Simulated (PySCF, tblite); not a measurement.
# C7H3BrOS: geometry, infrared bands and NMR shifts

What infrared bands and NMR shifts should C7H3BrOS (`C#Cc1ccsc1C(=O)Br`) show?

The runs use tblite 0.8.0 and PySCF 2.14.0, with density-fitted response routines of our own; the level of theory stands in each step. All values are computed, except where a source is named. Atoms count from 0, in the outputs and in this text.

## Step 1: Starting geometry

13 atoms, charge 0, multiplicity 1; geometry from: force field or distance geometry start.

Bonds of the start (Å): C0–C1 1.19, C1–C2 1.47, C2–C3 1.34, C3–C4 1.37, C4–S5 1.79, S5–C6 1.88, C6–C7 1.48, C7–O8 1.25, C7–Br9 1.90, C6–C2 1.36, C0–H10 1.05, C3–H11 1.11, C4–H12 1.11.

## Step 2: Relaxing the molecule with GFN2-xTB

What the job is given:

```
{"job": {"kind": "relax", "xc": "GFN2-xTB", "basis": "xTB"}, "charge": 0, "multiplicity": 1}
C     -0.156300     2.816900    -0.242300
C     -0.294100     1.633500    -0.154000
C     -0.405500     0.176400    -0.022400
C     -1.586400    -0.464200    -0.005000
C     -1.520900    -1.822700     0.125300
S      0.173200    -2.405100     0.200600
C      0.704000    -0.606900     0.060700
C      2.131800    -0.200400     0.065400
O      2.479900     0.994000    -0.030700
Br     3.478900    -1.532200     0.205700
H     -0.040500     3.861600    -0.327300
H     -2.571000     0.046000    -0.059500
H     -2.397300    -2.496500     0.165800
```

On the command line:

```console
$ OMP_NUM_THREADS=1 python probes_run.py task.json out
```

One launch serves the whole session: the jobs run in the order shown.

The log of the run:

```text
step      E/eV     max force
  0    -756.42578    4.503
  1    -756.79405    3.848
  2    -756.92894    4.176
  3    -757.00871    2.246
  4    -757.06595    1.091
  5    -757.09207    0.500
  6    -757.11584    0.397
  7    -757.13410    0.327
  8    -757.14227    0.290
  9    -757.15052    0.263
 10    -757.15542    0.213
 11    -757.15912    0.195
 12    -757.16271    0.195
 13    -757.16679    0.230
 14    -757.17015    0.174
 15    -757.17257    0.124
 16    -757.17475    0.139
 17    -757.17750    0.151
 18    -757.18032    0.163
 19    -757.18199    0.095
 20    -757.18261    0.047
 21    -757.18289    0.043
 22    -757.18310    0.032
 23    -757.18324    0.032
 24    -757.18334    0.027
 25    -757.18342    0.030
 26    -757.18351    0.028
 27    -757.18357    0.021
 28    -757.18362    0.020
 29    -757.18368    0.027
 30    -757.18376    0.037
 31    -757.18391    0.044
 32    -757.18411    0.054
 33    -757.18434    0.058
 34    -757.18455    0.044
 35    -757.18472    0.029
 36    -757.18481    0.020
 37    -757.18486    0.017
 38    -757.18488    0.012
 39    -757.18489    0.010
```

Step by step: (not every step is listed)

```tsv
step	energy from step 0 (eV)	largest force (eV/Å)
0	0.0000	4.5027
1	-0.3683	3.8478
2	-0.5032	4.1760
3	-0.5829	2.2455
4	-0.6402	1.0906
5	-0.6663	0.5003
6	-0.6901	0.3974
7	-0.7083	0.3267
8	-0.7165	0.2901
10	-0.7296	0.2133
12	-0.7369	0.1950
14	-0.7444	0.1737
16	-0.7490	0.1390
18	-0.7545	0.1634
20	-0.7568	0.0468
22	-0.7573	0.0323
24	-0.7576	0.0269
26	-0.7577	0.0282
28	-0.7578	0.0199
30	-0.7580	0.0367
32	-0.7583	0.0541
34	-0.7588	0.0441
35	-0.7589	0.0287
36	-0.7590	0.0197
37	-0.7591	0.0171
38	-0.7591	0.0121
39	-0.7591	0.0100
```

Close pairs (by a distance rule), those that changed most:

```tsv
bond	before (Å)	after (Å)	change (Å)
S5–C6	1.880	1.731	-0.149
C7–Br9	1.899	1.998	+0.099
C4–S5	1.793	1.708	-0.085
C2–C3	1.344	1.412	+0.068
C1–C2	1.467	1.404	-0.064
C7–O8	1.248	1.186	-0.061
C6–C7	1.485	1.425	-0.060
C3–H11	1.110	1.075	-0.035
```

The end geometry stands in the next job.

## Step 3: Infrared spectrum with GFN2-xTB

What the job is given:

```
{"job": {"kind": "ir", "xc": "GFN2-xTB", "basis": "xTB"}, "charge": 0, "multiplicity": 1}
C     -0.215435     2.846949    -0.247855
C     -0.280451     1.651304    -0.146850
C     -0.388248     0.256555    -0.030703
C     -1.612146    -0.446334     0.001877
C     -1.435499    -1.792000     0.119678
S      0.206854    -2.256345     0.195088
C      0.705551    -0.603781     0.066217
C      2.069366    -0.190619     0.059652
O      2.535546     0.897188    -0.023822
Br     3.315698    -1.744432     0.218968
H     -0.135328     3.889386    -0.335738
H     -2.570686     0.036407    -0.060640
H     -2.199613    -2.543792     0.166400
```

The log of the run:

```text
mode    cm-1     km/mol
  1      42.8      0.21
  2      90.1      0.27
  3     107.7      0.43
  4     128.3      0.13
  5     170.0      0.01
  6     243.0      0.58
  7     316.7      3.56
  8     357.1      0.66
  9     417.4      1.48
 10     418.4      0.48
 11     454.3      1.42
 12     519.6     19.97
 13     560.6     19.80
 14     610.9      2.17
 15     628.2     19.43
 16     664.0     27.38
 17     677.7     13.17
 18     776.2     20.52
 19     779.0     96.95
 20     846.4      4.15
 21     847.5     27.66
 22     973.1      0.52
 23    1078.6      4.86
 24    1180.2     44.16
 25    1214.9    145.09
 26    1380.5     98.40
 27    1405.7     76.31
 28    1496.2     85.88
 29    1811.4    364.18
 30    2243.9     23.17
 31    3138.6      4.83
 32    3158.0      1.10
 33    3395.9     19.09
```

Which atoms move in the most intense modes:

```tsv
cm⁻¹	km/mol	atoms
779	97.0	C7 43 %, C3 24 %
848	27.7	C4 55 %, S5 20 %
1180	44.2	H11 41 %, C2 17 %, H12 17 %, C4 12 %
1215	145.1	C6 45 %, C2 14 %, C7 11 %
1380	98.4	C2 47 %, C3 27 %, C6 17 %
1406	76.3	C2 31 %, C4 28 %, C3 17 %, C6 16 %
1496	85.9	C3 34 %, C2 25 %, C4 20 %, C6 15 %
1811	364.2	C7 61 %, O8 37 %
```

## Step 4: Nuclear shieldings: PBE0/pcSseg-1

The job, as its differences from that of step 3:

```diff
@@ -1,2 +1,2 @@
-{"job": {"kind": "ir", "xc": "GFN2-xTB", "basis": "xTB"}, "charge": 0, "multiplicity": 1}
+{"job": {"kind": "nmr", "xc": "PBE0", "basis": "pcSseg-1"}, "charge": 0, "multiplicity": 1}
 C     -0.215435     2.846949    -0.247855
```

Method: GIAO PBE0/pcSseg-1 NMR shielding, non-relativistic, gas phase.

The log of the run:

```text
coarse grid: 62504 points
cycle   1  E = -3314.7224883823  dE =  8.798e-01  |g| = 1.077e+00  |ddm| = 4.459e+00
cycle   2  E = -3313.9171261734  dE =  8.054e-01  |g| = 2.190e+00  |ddm| = 3.017e+00
cycle   3  E = -3314.8475754481  dE = -9.304e-01  |g| = 3.941e-01  |ddm| = 2.581e+00
cycle   4  E = -3314.8762909873  dE = -2.872e-02  |g| = 1.324e-01  |ddm| = 5.788e-01
cycle   5  E = -3314.8796291170  dE = -3.338e-03  |g| = 6.848e-02  |ddm| = 2.310e-01
cycle   6  E = -3314.8807423828  dE = -1.113e-03  |g| = 2.198e-02  |ddm| = 9.869e-02
cycle   7  E = -3314.8808635705  dE = -1.212e-04  |g| = 4.987e-03  |ddm| = 2.365e-02
cycle   8  E = -3314.8808687487  dE = -5.178e-06  |g| = 1.795e-03  |ddm| = 6.566e-03
final grid: 130600 points
cycle   9  E = -3314.8809005866  dE =  1.483e-06  |g| = 3.062e-03  |ddm| = 5.679e-03
cycle  10  E = -3314.8808941451  dE =  6.442e-06  |g| = 5.896e-03  |ddm| = 9.058e-03
cycle  11  E = -3314.8809028688  dE = -8.724e-06  |g| = 6.688e-04  |ddm| = 6.423e-03
cycle  12  E = -3314.8809029658  dE = -9.702e-08  |g| = 1.007e-04  |ddm| = 7.633e-04
cycle  13  E = -3314.8809029682  dE = -2.383e-09  |g| = 1.949e-05  |ddm| = 1.089e-04
cycle  14  E = -3314.8809029683  dE = -4.820e-11  |g| = 1.456e-05  |ddm| = 3.703e-05
converged SCF energy = -3314.8809029683

GIAO shielding tensors (ppm)
atom      isotropic    diamagn.    paramagn.     s11        s22        s33       span
  0 C       84.704     261.245    -176.541     28.075     41.785    184.253    156.178
  1 C      104.885     242.936    -138.051      8.482      8.765    297.408    288.926
  2 C       52.097     253.167    -201.070    -18.632     25.090    149.832    168.464
  3 C       47.126     246.879    -199.754    -27.234     32.408    136.203    163.436
  4 C       38.226     261.351    -223.125    -61.293     27.749    148.222    209.516
  5 S      240.075    1054.364    -814.289    128.041    220.094    372.090    244.049
  6 C       36.288     265.302    -229.015    -29.071     45.869     92.065    121.136
  7 C       16.039     238.326    -222.287    -75.766     39.927     83.957    159.723
  8 O     -243.166     397.536    -640.702   -643.930   -285.277    199.709    843.639
  9 Br    1578.123    3124.093   -1545.969    857.546   1040.935   2835.890   1978.344
 10 H       28.162      34.272      -6.111     23.987     25.216     35.282     11.295
 11 H       24.341      30.114      -5.773     20.897     25.639     26.489      5.592
 12 H       24.101      29.405      -5.304     21.683     23.709     26.911      5.228
```

Run time: 55 s. Hardware: 1 thread of Arm Neoverse V1, shared host; peak memory 1.1 GiB.

The references, computed at this level on geometries of the same kind, shield at (ppm): 1H TMS 31.72, 13C TMS 186.9, 17O H2O 336.1, 33S CS2 504, 79Br HBr 2622. Their shielding less the atom's gives the shift. The references are single molecules in the gas phase, so shifts against H2O, NH3, PH3, H3PO4 or CFCl3 are not on the usual liquid scales and can be off by tens of ppm.

```tsv
atoms	environment	σ (ppm)	δ (ppm)	δ scaled to CDCl3
C7	carbonyl carbon	16.0	170.9	150.0
C6	substituted aromatic carbon next to the ring sulfur	36.3	150.6	140.7
C4	aromatic CH next to the ring sulfur	38.2	148.7	138.8
C3	aromatic CH	47.1	139.8	134.5
C2	substituted aromatic carbon	52.1	134.8	129.7
C0	terminal alkyne carbon	84.7	102.2	97.9
C1	alkyne carbon	104.9	82.0	78.2
H12	hydrogen on an aromatic CH next to the ring sulfur	24.10	7.62	7.29
H11	hydrogen on an aromatic CH	24.34	7.38	7.06
H10	hydrogen on a terminal alkyne carbon	28.16	3.56	3.46
S5	aromatic ring sulfur	240	264	–
O8	carbonyl oxygen	-243.2	579.2	–
Br9	bromine bonded to C	1578	1044	–
```

The scaled column applies a straight-line fit of computed shieldings to shifts measured in CDCl3, with any fitted terms for Cl, Br or S neighbours (root-mean-square error 0.16 ppm for H, 1.9 ppm for C).

The run also stored atomic charges by several schemes (e):

```tsv
atoms	Mulliken	IAO	Hirshfeld	ESP fit
C0	-0.36	-0.18	-0.07	-0.35
C1	0.53	-0.03	-0.04	-0.09
C2	-0.11	0.01	0.01	0.49
C3	0.01	-0.17	-0.05	-0.56
C4	-0.24	-0.29	-0.05	-0.04
S5	0.44	0.42	0.15	0.05
C6	-0.38	-0.22	-0.05	-0.20
C7	0.33	0.33	0.15	0.32
O8	-0.28	-0.33	-0.18	-0.29
Br9	-0.22	-0.12	-0.09	-0.12
```

Mayer bond orders: C0–C1 2.26, C1–C2 0.95, C2–C3 1.31, C3–C4 1.54, C4–S5 1.19, S5–C6 1.16, C6–C7 0.98, C7–O8 2.06, C7–Br9 0.95, C6–C2 1.37.

Ring of atoms C2, C3, C4, S5, C6: NICS(0) -11.5, NICS(1) -10.5, NICS(1)zz -22.4 ppm (means of both faces).

The fields below are evaluated on a grid from the run's orbitals.

Frontier orbitals at PBE0/pcSseg-1, with the share of their density that lies nearest to each atom:

```tsv
orbital	energy (eV)	lies on
HOMO	-7.52	C0 23 %; S5 17 %; C1, C2, C6 about 14 % each
LUMO	-2.77	C2, C7 about 16 % each; S5 14 %; O8 13 %
```

ELF in a plane through or near 13 of the atoms.

Ten even steps from ' ' (0.00) to '@' (1.00):
```
                                                        
                                                        
                                                        
                                                        
                            ++##==                      
                ..::..    **@@@@@@--                    
        ::====--++++++::  ==@@@@@@::  ::##%%::          
      **@@@@@@##**%%%%**..::++..::##++@@@@@@@@::        
      **@@@@@@--==##::::##++@@++**####**@@@@%%          
        --******%%%%==****--::==..**####--              
            ::==++++==::--%%%%++++==--==++..            
                  ::::..::**==::%%::##::%%**..          
              ..**%%%%##--**%%====++**@@@@**::          
              ::##%%==++----**--::..  ..::..            
              ..++%%%%**--**##==##%%++..                
                ..::..  ::##--**--%%##==..              
                        ##%%**::--##**--                
                      ..++######++--..                  
                        ..::----..                      
                                                        
```
The map spans 12.6 Å across and 12.6 Å up, centred on the molecule. Atoms in the plane (x, y in Å): C0 (-2.7, 1.0), C1 (-1.5, 0.7), C2 (-0.1, 0.4), C3 (0.9, 1.4), C4 (2.1, 0.9), S5 (2.1, -0.8), C6 (0.4, -0.8), C7 (-0.4, -2.0), O8 (-1.6, -2.2), Br9 (0.7, -3.7), H10 (-3.7, 1.2), H11 (0.7, 2.5), H12 (3.1, 1.4).

On the surface of density 0.002 e/bohr³ the electrostatic potential runs from -1.33 V near O8 to 1.69 V near H12.

## Step 5: Results

| quantity | value |
| --- | --- |
| strongest single infrared mode (GFN2-xTB) | 1811 cm⁻¹, 364 km/mol |
| zero-point energy (GFN2-xTB) | 45.9 kcal/mol |
| 13C shifts against TMS (PBE0/pcSseg-1) | 170.9, 150.6, 148.7, 139.8, 134.8, 102.2, 82.0 ppm |
| 1H shifts against TMS (PBE0/pcSseg-1) | 7.62, 7.38, 3.56 ppm |
| 33S shifts against CS2 (PBE0/pcSseg-1) | 264 ppm |
| 17O shifts against H2O (PBE0/pcSseg-1) | 579.2 ppm |
| 79Br shifts against HBr (PBE0/pcSseg-1) | 1044 ppm |
| surface potential, least and greatest | -1.33 V and 1.69 V |

Relaxing lowered the energy by 0.759 eV in 39 steps; the close pair that moved most is S5–C6, from 1.880 to 1.731 Å. No mode is imaginary among the 33: a minimum at this level. The strongest single mode, at 1811 cm⁻¹, moves mainly C7 and O8. GFN2-xTB is a fitted tight-binding method: band positions and strengths are rough. Its intensities can rank the bands wrongly. C7 stands next to heavy halogen, whose spin-orbit shielding this run leaves out, so the computed shift lies too far downfield, most of all for carbon beside Br or I. At PBE0/pcSseg-1: The widest tensor belongs to Br9: span 1978 ppm, with a paramagnetic part of -1546 ppm. NICS(1)zz of -22 ppm above the planar ring from C2 marks a diatropic (aromatic) ring current. At PBE0/pcSseg-1, counted by nearest atom on the grid, the HOMO lies on C0 23 %; S5 17 %, the LUMO on C2, C7 about 16 % each; S5 14 %. Spin-orbit coupling is left out, which matters for shieldings and couplings at and beside the heavy atoms.
